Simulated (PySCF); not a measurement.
# C2H4ClFGaN: core binding energies at several levels of theory

Aim: compute the core binding energies of C2H4ClFGaN (`CC#[N+][Ga@@H-]([F])[Cl]`) at several levels, and see how far they spread and what each costs.

Programs: PySCF 2.14.0, with density-fitted response routines of our own. Each step states its level of theory. These are calculated values for one molecule in the gas phase, unless marked as measured. Atoms count from 0, in the outputs and in this text.

### Step 1. The starting structure

10 atoms, charge 0, multiplicity 1; geometry from: GFN2-xTB. The atoms were then displaced at random by about 0.01 Å, so the start is not that level's minimum.

Bonds of the start (Å): C0–C1 1.40, C1–N2 1.13, N2–Ga3 2.18, Ga3–F4 1.79, Ga3–Cl5 2.08, C0–H6 1.10, C0–H7 1.11, C0–H8 1.06, Ga3–H9 1.51.

### Step 2. Relaxing the molecule at PBE0-D3(BJ)/def2-SVP

What the job is given:

```
{"job": {"xc": "PBE0", "basis": "def2-SVP", "d3": "d3bj", "grid": 1, "shake": 0.01, "kind": "geom"}, "charge": 0, "multiplicity": 1}
C     -2.072580    -0.243570     0.170790
C     -0.722130    -0.008160     0.443080
N      0.370680     0.164990     0.684330
Ga     2.366180     0.207470    -0.201320
F      1.864400    -1.127790    -1.282440
Cl     2.359740     2.098670    -1.073070
H     -2.698030     0.224970     0.949220
H     -2.320130     0.243940    -0.798550
H     -2.287210    -1.284500     0.133430
H      3.189500    -0.296940     0.953470
```

On the command line:

```bash
$ OMP_NUM_THREADS=1 python probes_run.py task.json out
```

This one command runs all jobs of the session in turn.

The log of the run:

```text
step   0  E = -2617.13824636  max force = 0.056771
step   1  E = -2617.14690472  max force = 0.004832
step   2  E = -2617.14712626  max force = 0.004241
step   3  E = -2617.14747457  max force = 0.003703
step   4  E = -2617.14770674  max force = 0.002796
step   5  E = -2617.14792335  max force = 0.002457
step   6  E = -2617.14815186  max force = 0.001749
step   7  E = -2617.14841325  max force = 0.002219
step   8  E = -2617.14848327  max force = 0.002323
step   9  E = -2617.14851264  max force = 0.001861
step  10  E = -2617.14851979  max force = 0.001746
step  11  E = -2617.14852193  max force = 0.001651
step  12  E = -2617.14852649  max force = 0.001603
step  13  E = -2617.14852969  max force = 0.001591
step  14  E = -2617.14852976  max force = 0.001604
step  15  E = -2617.14852910  max force = 0.001623
step  16  E = -2617.14852861  max force = 0.001634
step  17  E = -2617.14852837  max force = 0.001642
step  18  E = -2617.14852825  max force = 0.001645
step  19  E = -2617.14852820  max force = 0.001646
step  20  E = -2617.14852817  max force = 0.001647
step  21  E = -2617.14852813  max force = 0.001648
step  22  E = -2617.14852810  max force = 0.001649
step  23  E = -2617.14852807  max force = 0.001650
step  24  E = -2617.14852804  max force = 0.001652
step  25  E = -2617.14852801  max force = 0.001652
step  26  E = -2617.14852799  max force = 0.001652
step  27  E = -2617.14852798  max force = 0.001653
step  28  E = -2617.14852796  max force = 0.001653
step  29  E = -2617.14852795  max force = 0.001654
step  30  E = -2617.14852794  max force = 0.001654
step  31  E = -2617.14852793  max force = 0.001655
step  32  E = -2617.14852792  max force = 0.001655
step  33  E = -2617.14852792  max force = 0.001655
step  34  E = -2617.14852791  max force = 0.001655
step  35  E = -2617.14852791  max force = 0.001655
step  36  E = -2617.14852791  max force = 0.001656
step  37  E = -2617.14852791  max force = 0.001656
step  38  E = -2617.14852791  max force = 0.001655
step  39  E = -2617.14852791  max force = 0.001655
step  40  E = -2617.14852792  max force = 0.001656
step  41  E = -2617.14852792  max force = 0.001656
step  42  E = -2617.14852792  max force = 0.001656
step  43  E = -2617.14852793  max force = 0.001656
step  44  E = -2617.14852793  max force = 0.001656
step  45  E = -2617.14852794  max force = 0.001656
optimisation not converged
```

It took 7.8 min on 1 thread of Arm Neoverse N1, shared host; peak memory 0.52 GiB.

The steps of the relaxation: (not every step is listed)

```
step  energy from step 0 (eV)  largest force component (eV/Å)
   0                   0.0000                          2.9193
   1                  -0.2356                          0.2485
   2                  -0.2416                          0.2181
   3                  -0.2511                          0.1904
   4                  -0.2574                          0.1438
   5                  -0.2633                          0.1263
   6                  -0.2695                          0.0899
   7                  -0.2767                          0.1141
   8                  -0.2786                          0.1195
  11                  -0.2796                          0.0849
  14                  -0.2798                          0.0825
  17                  -0.2798                          0.0844
  20                  -0.2798                          0.0847
  23                  -0.2798                          0.0848
  26                  -0.2798                          0.0849
  29                  -0.2798                          0.0851
  32                  -0.2798                          0.0851
  35                  -0.2798                          0.0851
  38                  -0.2798                          0.0851
  40                  -0.2798                          0.0852
  41                  -0.2798                          0.0852
  42                  -0.2798                          0.0852
  43                  -0.2798                          0.0852
  44                  -0.2798                          0.0852
  45                  -0.2798                          0.0852
```

Distances of close pairs at the start and the end, largest changes first:

```
   bond  before (Å)  after (Å)  change (Å)
Ga3–Cl5       2.082      2.172      +0.090
 N2–Ga3       2.184      2.111      -0.072
 Ga3–H9       1.505      1.554      +0.049
  C0–C1       1.398      1.445      +0.047
  C0–H8       1.063      1.099      +0.036
 Ga3–F4       1.790      1.766      -0.024
  C1–N2       1.132      1.151      +0.018
  C0–H7       1.113      1.100      -0.013
```

The end geometry stands in the next job.

The optimisation stopped before it met its thresholds, so this geometry is not quite a stationary point, and what follows inherits that.

```
                         at the end point                value
  point group (found at 0.08 Å tolerance)                   C1
rotational constants (GHz, main isotopes)  2.722, 1.054, 0.854
                        dipole moment (D)                 8.76
```

### Step 3. Core holes by ΔSCF: SCAN, X2C

What the job is given:

```
{"job": {"kind": "xps"}, "charge": 0, "multiplicity": 1}
C     -2.233987    -0.129944     0.132947
C     -0.791150    -0.074864     0.186891
N      0.357650    -0.016521     0.217666
Ga     2.450095     0.043199    -0.056785
F      2.459060    -1.164038    -1.345661
Cl     2.549475     2.071057    -0.828608
H     -2.659023     0.360830     1.019920
H     -2.584254     0.388189    -0.771442
H     -2.564804    -1.177715     0.101564
H      3.066873    -0.320672     1.322321
```

With the program's defaults for keys left out, this is: delta-SCF UKS SCAN, pcX-2 on the ionised atom, pcseg-1 elsewhere, spin-free X2C.

The log of the run:

```text
ground state, core basis on atom 0 (C), 152 functions
  cycle   1  E = -2634.41994280  |g| = 7.24e-01
  cycle   2  E = -2633.95686965  |g| = 1.74e+00
  cycle   3  E = -2634.51793981  |g| = 2.11e-01
  cycle   4  E = -2634.52806623  |g| = 8.28e-02
  cycle   5  E = -2634.52885386  |g| = 7.04e-02
  cycle   6  E = -2634.52991322  |g| = 9.89e-03
  cycle   7  E = -2634.52994245  |g| = 2.58e-03
  cycle   8  E = -2634.52993905  |g| = 6.87e-04
  cycle   9  E = -2634.52994451  |g| = 1.45e-04
  E(ground) = -2634.79179067 Eh
hole in C 1s of atom 0
  cycle   1  E = -2623.18489260  |g| = 1.50e+00
  cycle   2  E = -2607.55073489  |g| = 4.43e+00
  cycle   3  E = -2623.26401650  |g| = 9.65e-01
  cycle   4  E = -2623.47624738  |g| = 7.90e-01
  cycle   5  E = -2621.84708024  |g| = 1.60e+00
  cycle   6  E = -2623.71874658  |g| = 1.81e-01
  cycle   7  E = -2623.72381688  |g| = 1.42e-01
  cycle   8  E = -2623.73226506  |g| = 2.34e-02
  cycle   9  E = -2623.73252096  |g| = 5.94e-03
  cycle  10  E = -2623.73254702  |g| = 2.82e-03
  cycle  11  E = -2623.73255590  |g| = 1.55e-03
  cycle  12  E = -2623.73256114  |g| = 1.08e-03
  cycle  13  E = -2623.73256233  |g| = 5.95e-04
  cycle  14  E = -2623.73256217  |g| = 3.04e-04
  E(ion) = -2623.99338958 Eh   <S^2> = 0.7673   hole on atom = 1.000   binding energy = 293.839 eV
ground state, core basis on atom 1 (C), 152 functions
  cycle   1  E = -2634.53433920  |g| = 5.99e-02
  cycle   2  E = -2634.53415050  |g| = 3.73e-02
  cycle   3  E = -2634.53382525  |g| = 5.35e-02
  cycle   4  E = -2634.53443061  |g| = 1.18e-02
  cycle   5  E = -2634.53446278  |g| = 4.86e-04
  cycle   6  E = -2634.53446064  |g| = 2.68e-04
  E(ground) = -2634.79867430 Eh
hole in C 1s of atom 1
  cycle   1  E = -2623.16747012  |g| = 1.50e+00
  cycle   2  E = -2615.27272414  |g| = 3.20e+00
  cycle   3  E = -2623.05058195  |g| = 1.04e+00
  cycle   4  E = -2623.32252461  |g| = 9.40e-01
  cycle   5  E = -2621.80911107  |g| = 1.66e+00
  cycle   6  E = -2623.68344871  |g| = 2.93e-01
  cycle   7  E = -2623.27218756  |g| = 7.50e-01
  cycle   8  E = -2623.72379409  |g| = 6.40e-02
  cycle   9  E = -2623.72463246  |g| = 4.25e-02
  cycle  10  E = -2623.72561262  |g| = 1.59e-02
  cycle  11  E = -2623.72573553  |g| = 8.36e-03
  cycle  12  E = -2623.72582761  |g| = 3.23e-03
  cycle  13  E = -2623.72585590  |g| = 2.15e-03
  cycle  14  E = -2623.72586771  |g| = 9.93e-04
  cycle  15  E = -2623.72586950  |g| = 4.46e-04
  E(ion) = -2623.98749700 Eh   <S^2> = 0.8585   hole on atom = 1.000   binding energy = 294.187 eV
ground state, core basis on atom 2 (N), 152 functions
  cycle   1  E = -2634.54526556  |g| = 7.33e-02
  cycle   2  E = -2634.54499676  |g| = 4.04e-02
  cycle   3  E = -2634.54418214  |g| = 7.35e-02
  cycle   4  E = -2634.54532557  |g| = 7.42e-03
  cycle   5  E = -2634.54534112  |g| = 9.47e-04
  cycle   6  E = -2634.54534006  |g| = 3.87e-04
  E(ground) = -2634.80584573 Eh
hole in N 1s of atom 2
  cycle   1  E = -2618.88104412  |g| = 1.86e+00
  cycle   2  E = -2613.00488030  |g| = 2.85e+00
  cycle   3  E = -2618.65049691  |g| = 1.13e+00
  cycle   4  E = -2619.46625676  |g| = 5.41e-01
  cycle   5  E = -2619.53647126  |g| = 3.40e-01
  cycle   6  E = -2619.49079703  |g| = 3.20e-01
  cycle   7  E = -2619.58732081  |g| = 4.07e-02
  cycle   8  E = -2619.58829154  |g| = 2.59e-02
  cycle   9  E = -2619.58862541  |g| = 1.22e-02
  cycle  10  E = -2619.58869765  |g| = 8.19e-03
  cycle  11  E = -2619.58879923  |g| = 3.32e-03
  cycle  12  E = -2619.58882405  |g| = 2.37e-03
  cycle  13  E = -2619.58882958  |g| = 6.49e-04
  cycle  14  E = -2619.58882947  |g| = 2.71e-04
  E(ion) = -2619.84880369 Eh   <S^2> = 0.8043   hole on atom = 1.000   binding energy = 407.002 eV
ground state, core basis on atom 4 (F), 152 functions
  cycle   1  E = -2634.57229219  |g| = 1.25e-01
  cycle   2  E = -2634.57104360  |g| = 1.09e-01
  cycle   3  E = -2634.57178890  |g| = 8.02e-02
  cycle   4  E = -2634.57266748  |g| = 1.38e-02
  cycle   5  E = -2634.57270882  |g| = 4.47e-03
  cycle   6  E = -2634.57271419  |g| = 5.31e-04
  cycle   7  E = -2634.57271352  |g| = 1.26e-04
  E(ground) = -2634.83661227 Eh
hole in F 1s of atom 4
  cycle   1  E = -2608.30028878  |g| = 2.59e+00
  cycle   2  E = -2608.25311524  |g| = 2.14e+00
  cycle   3  E = -2609.14928979  |g| = 3.69e-01
  cycle   4  E = -2609.08649555  |g| = 4.94e-01
  cycle   5  E = -2609.20769068  |g| = 7.86e-02
  cycle   6  E = -2609.20999355  |g| = 3.49e-02
  cycle   7  E = -2609.21074720  |g| = 6.03e-03
  cycle   8  E = -2609.21077001  |g| = 1.74e-03
  cycle   9  E = -2609.21077335  |g| = 5.56e-04
  cycle  10  E = -2609.21077147  |g| = 2.15e-04
  E(ion) = -2609.48147546 Eh   <S^2> = 0.7570   hole on atom = 1.000   binding energy = 689.948 eV
ground state, core basis on atom 5 (Cl), 163 functions
  cycle   1  E = -2634.71349963  |g| = 4.92e-01
  cycle   2  E = -2634.71067364  |g| = 1.61e-01
  cycle   3  E = -2634.70233923  |g| = 2.72e-01
  cycle   4  E = -2634.71467974  |g| = 1.86e-02
  cycle   5  E = -2634.71468454  |g| = 1.68e-02
  cycle   6  E = -2634.71474585  |g| = 2.21e-03
  cycle   7  E = -2634.71475075  |g| = 3.53e-04
  E(ground) = -2634.95986046 Eh
hole in Cl 1s of atom 5
  cycle   1  E = -2529.55804709  |g| = 5.47e+00
  cycle   2  E = -2530.20136480  |g| = 2.08e+00
  cycle   3  E = -2530.61318664  |g| = 7.02e-01
  cycle   4  E = -2530.67707411  |g| = 5.81e-01
  cycle   5  E = -2530.79497067  |g| = 1.62e-01
  cycle   6  E = -2530.80470159  |g| = 6.24e-02
  cycle   7  E = -2530.80564204  |g| = 4.34e-02
  cycle   8  E = -2530.80640479  |g| = 5.24e-03
  cycle   9  E = -2530.80641820  |g| = 1.58e-03
  cycle  10  E = -2530.80642021  |g| = 2.57e-04
  E(ion) = -2531.06107020 Eh   <S^2> = 0.7520   hole on atom = 1.000   binding energy = 2827.230 eV
hole in Cl 2p of atom 5
  cycle   1  E = -2626.69503297  |g| = 1.71e+00
  cycle   2  E = -2626.81343005  |g| = 1.19e+00
  cycle   3  E = -2627.12205567  |g| = 3.23e-01
  cycle   4  E = -2627.13129570  |g| = 2.88e-01
  cycle   5  E = -2627.16152681  |g| = 6.67e-02
  cycle   6  E = -2627.16284017  |g| = 4.51e-02
  cycle   7  E = -2627.16367165  |g| = 7.31e-03
  cycle   8  E = -2627.16370353  |g| = 1.29e-03
  cycle   9  E = -2627.16370564  |g| = 3.33e-04
  E(ion) = -2627.41846169 Eh   <S^2> = 0.7519   hole on atom = 1.001   binding energy = 205.212 eV
  2p3/2 = 204.628 eV   2p1/2 = 206.282 eV
```

It took 55 s on 1 thread of Arm Neoverse N1, shared host; peak memory 0.52 GiB.

Binding energies by hole, beside the orbital energy of the ground state; the difference holds orbital relaxation and, for a density functional, its self-interaction error:

```
       hole  stands for                       environment  ΔSCF (eV; 2p as the shell's mean)  −ε (eV)   ⟨S²⟩
  C1s on C0          C0      methyl carbon α to a nitrile                             293.84    276.4  0.767
  C1s on C1          C1             nitrilium-type carbon                  294.19 (doubtful)    276.9  0.858
  N1s on N2          N2  donor nitrogen of a Lewis adduct                             407.00    388.1  0.804
  F1s on F4          F4             fluorine bonded to Ga                             689.95    664.5  0.757
Cl1s on Cl5         Cl5             chlorine bonded to Ga                            2827.23   2762.4  0.752
Cl2p on Cl5         Cl5             chlorine bonded to Ga                             205.18    192.2  0.752
```

Doubtful: the ion did not converge, its hole moved, or its ⟨S²⟩ is well above 0.75.

With the spin-orbit splitting: Cl5 2p3/2 204.63, 2p1/2 206.28 eV. The table gives each 2p level as the mean over the whole 2p shell (two parts 2p3/2, one part 2p1/2), which differs a little from the single hole in the log.

### Step 4. Core-electron binding energies: B3LYP, X2C

Same as in step 3 but for these lines:

```diff
@@ -1,2 +1,2 @@
-{"job": {"kind": "xps"}, "charge": 0, "multiplicity": 1}
+{"job": {"kind": "xps", "xc": "B3LYP"}, "charge": 0, "multiplicity": 1}
 C     -2.233987    -0.129944     0.132947
```

Level: delta-SCF UKS B3LYP, pcX-2 on the ionised atom, pcseg-1 elsewhere, spin-free X2C.

The log of the run:

```text
ground state, core basis on atom 0 (C), 152 functions
  cycle   1  E = -2634.60457302  |g| = 7.19e-01
  cycle   2  E = -2634.30341061  |g| = 1.49e+00
  cycle   3  E = -2634.71257255  |g| = 1.57e-01
  cycle   4  E = -2634.71760736  |g| = 8.17e-02
  cycle   5  E = -2634.71874431  |g| = 4.67e-02
  cycle   6  E = -2634.71918178  |g| = 3.61e-03
  cycle   7  E = -2634.71918394  |g| = 1.03e-03
  cycle   8  E = -2634.71918666  |g| = 2.74e-04
  E(ground) = -2634.72194292 Eh
hole in C 1s of atom 0
  cycle   1  E = -2623.37812605  |g| = 1.51e+00
  cycle   2  E = -2613.45161491  |g| = 3.70e+00
  cycle   3  E = -2623.51285745  |g| = 7.92e-01
  cycle   4  E = -2623.70563806  |g| = 7.06e-01
  cycle   5  E = -2623.85929328  |g| = 3.09e-01
  cycle   6  E = -2623.91471897  |g| = 7.04e-02
  cycle   7  E = -2623.91724656  |g| = 1.42e-02
  cycle   8  E = -2623.91735976  |g| = 4.27e-03
  cycle   9  E = -2623.91737024  |g| = 1.28e-03
  cycle  10  E = -2623.91737190  |g| = 8.38e-04
  cycle  11  E = -2623.91737102  |g| = 4.12e-04
  E(ion) = -2623.92011605 Eh   <S^2> = 0.7589   hole on atom = 1.000   binding energy = 293.933 eV
ground state, core basis on atom 1 (C), 152 functions
  cycle   1  E = -2634.72451966  |g| = 4.58e-02
  cycle   2  E = -2634.72433328  |g| = 3.66e-02
  cycle   3  E = -2634.72434487  |g| = 3.58e-02
  cycle   4  E = -2634.72460628  |g| = 6.47e-03
  cycle   5  E = -2634.72461498  |g| = 6.74e-04
  cycle   6  E = -2634.72461684  |g| = 2.13e-04
  E(ground) = -2634.72762617 Eh
hole in C 1s of atom 1
  cycle   1  E = -2623.35807219  |g| = 1.51e+00
  cycle   2  E = -2617.65138286  |g| = 2.78e+00
  cycle   3  E = -2623.22736262  |g| = 1.03e+00
  cycle   4  E = -2623.64304624  |g| = 7.59e-01
  cycle   5  E = -2623.87135981  |g| = 2.67e-01
  cycle   6  E = -2623.89801920  |g| = 9.73e-02
  cycle   7  E = -2623.90185002  |g| = 4.87e-02
  cycle   8  E = -2623.90296955  |g| = 1.39e-02
  cycle   9  E = -2623.90310454  |g| = 8.14e-03
  cycle  10  E = -2623.90317142  |g| = 2.70e-03
  cycle  11  E = -2623.90319428  |g| = 1.72e-03
  cycle  12  E = -2623.90320250  |g| = 8.25e-04
  cycle  13  E = -2623.90320401  |g| = 2.13e-04
  E(ion) = -2623.90614860 Eh   <S^2> = 0.7987   hole on atom = 1.000   binding energy = 294.467 eV
ground state, core basis on atom 2 (N), 152 functions
  cycle   1  E = -2634.73257455  |g| = 6.10e-02
  cycle   2  E = -2634.73127727  |g| = 8.59e-02
  cycle   3  E = -2634.73254231  |g| = 3.59e-02
  cycle   4  E = -2634.73281212  |g| = 1.02e-03
  cycle   5  E = -2634.73281163  |g| = 2.85e-04
  E(ground) = -2634.73574320 Eh
hole in N 1s of atom 2
  cycle   1  E = -2619.07602782  |g| = 1.86e+00
  cycle   2  E = -2613.27461792  |g| = 2.84e+00
  cycle   3  E = -2618.94115481  |g| = 1.08e+00
  cycle   4  E = -2619.67694542  |g| = 4.81e-01
  cycle   5  E = -2619.73895273  |g| = 2.76e-01
  cycle   6  E = -2619.77133063  |g| = 4.96e-02
  cycle   7  E = -2619.77250037  |g| = 2.15e-02
  cycle   8  E = -2619.77275947  |g| = 7.27e-03
  cycle   9  E = -2619.77278530  |g| = 3.06e-03
  cycle  10  E = -2619.77279414  |g| = 1.30e-03
  cycle  11  E = -2619.77279711  |g| = 6.43e-04
  cycle  12  E = -2619.77279892  |g| = 2.08e-04
  E(ion) = -2619.77571170 Eh   <S^2> = 0.7713   hole on atom = 1.000   binding energy = 407.083 eV
ground state, core basis on atom 4 (F), 152 functions
  cycle   1  E = -2634.76893000  |g| = 8.93e-02
  cycle   2  E = -2634.76788069  |g| = 8.85e-02
  cycle   3  E = -2634.76860769  |g| = 5.83e-02
  cycle   4  E = -2634.76921366  |g| = 1.91e-02
  cycle   5  E = -2634.76927939  |g| = 2.29e-03
  cycle   6  E = -2634.76928055  |g| = 2.91e-04
  E(ground) = -2634.77159123 Eh
hole in F 1s of atom 4
  cycle   1  E = -2608.50718461  |g| = 2.61e+00
  cycle   2  E = -2608.55955782  |g| = 2.10e+00
  cycle   3  E = -2609.39723199  |g| = 2.79e-01
  cycle   4  E = -2609.37698926  |g| = 3.19e-01
  cycle   5  E = -2609.42415324  |g| = 4.67e-02
  cycle   6  E = -2609.42510736  |g| = 1.33e-02
  cycle   7  E = -2609.42522130  |g| = 1.92e-03
  cycle   8  E = -2609.42522386  |g| = 4.42e-04
  E(ion) = -2609.42728314 Eh   <S^2> = 0.7546   hole on atom = 1.000   binding energy = 689.654 eV
ground state, core basis on atom 5 (Cl), 163 functions
  cycle   1  E = -2634.90255518  |g| = 2.66e-01
  cycle   2  E = -2634.90217208  |g| = 7.95e-02
  cycle   3  E = -2634.90137101  |g| = 1.01e-01
  cycle   4  E = -2634.90304440  |g| = 1.12e-02
  cycle   5  E = -2634.90305454  |g| = 7.31e-03
  cycle   6  E = -2634.90306506  |g| = 1.05e-03
  cycle   7  E = -2634.90306334  |g| = 8.56e-05
  E(ground) = -2634.90602802 Eh
hole in Cl 1s of atom 5
  cycle   1  E = -2529.84045295  |g| = 5.52e+00
  cycle   2  E = -2530.52910851  |g| = 2.06e+00
  cycle   3  E = -2530.98338675  |g| = 5.65e-01
  cycle   4  E = -2531.04490130  |g| = 3.53e-01
  cycle   5  E = -2531.08606695  |g| = 1.26e-01
  cycle   6  E = -2531.09199847  |g| = 3.69e-02
  cycle   7  E = -2531.09252686  |g| = 6.95e-03
  cycle   8  E = -2531.09254420  |g| = 1.22e-03
  cycle   9  E = -2531.09254574  |g| = 1.36e-04
  E(ion) = -2531.09561806 Eh   <S^2> = 0.7512   hole on atom = 1.000   binding energy = 2824.825 eV
hole in Cl 2p of atom 5
  cycle   1  E = -2626.90720500  |g| = 1.66e+00
  cycle   2  E = -2627.07344184  |g| = 1.13e+00
  cycle   3  E = -2627.35888471  |g| = 1.91e-01
  cycle   4  E = -2627.35693029  |g| = 2.05e-01
  cycle   5  E = -2627.37244400  |g| = 3.65e-02
  cycle   6  E = -2627.37292859  |g| = 1.60e-02
  cycle   7  E = -2627.37303162  |g| = 1.03e-03
  cycle   8  E = -2627.37303086  |g| = 3.99e-04
  E(ion) = -2627.37619068 Eh   <S^2> = 0.7520   hole on atom = 1.001   binding energy = 204.897 eV
  2p3/2 = 204.262 eV   2p1/2 = 205.911 eV
```

Run time: 92 s. Hardware: 1 thread of Arm Neoverse N1, shared host; peak memory 0.7 GiB.

Binding energies by hole, beside the orbital energy of the ground state; the difference holds orbital relaxation and, for a density functional, its self-interaction error:

```
       hole  stands for                       environment  ΔSCF (eV; 2p as the shell's mean)  −ε (eV)   ⟨S²⟩
  C1s on C0          C0      methyl carbon α to a nitrile                             293.93    279.7  0.759
  C1s on C1          C1             nitrilium-type carbon                             294.47    280.4  0.799
  N1s on N2          N2  donor nitrogen of a Lewis adduct                             407.08    391.9  0.771
  F1s on F4          F4             fluorine bonded to Ga                             689.65    669.9  0.755
Cl1s on Cl5         Cl5             chlorine bonded to Ga                            2824.83   2770.8  0.751
Cl2p on Cl5         Cl5             chlorine bonded to Ga                             204.81    194.9  0.752
```

With the spin-orbit splitting: Cl5 2p3/2 204.26, 2p1/2 205.91 eV. The table gives each 2p level as the mean over the whole 2p shell (two parts 2p3/2, one part 2p1/2), which differs a little from the single hole in the log.

[end of part 1 of 4]
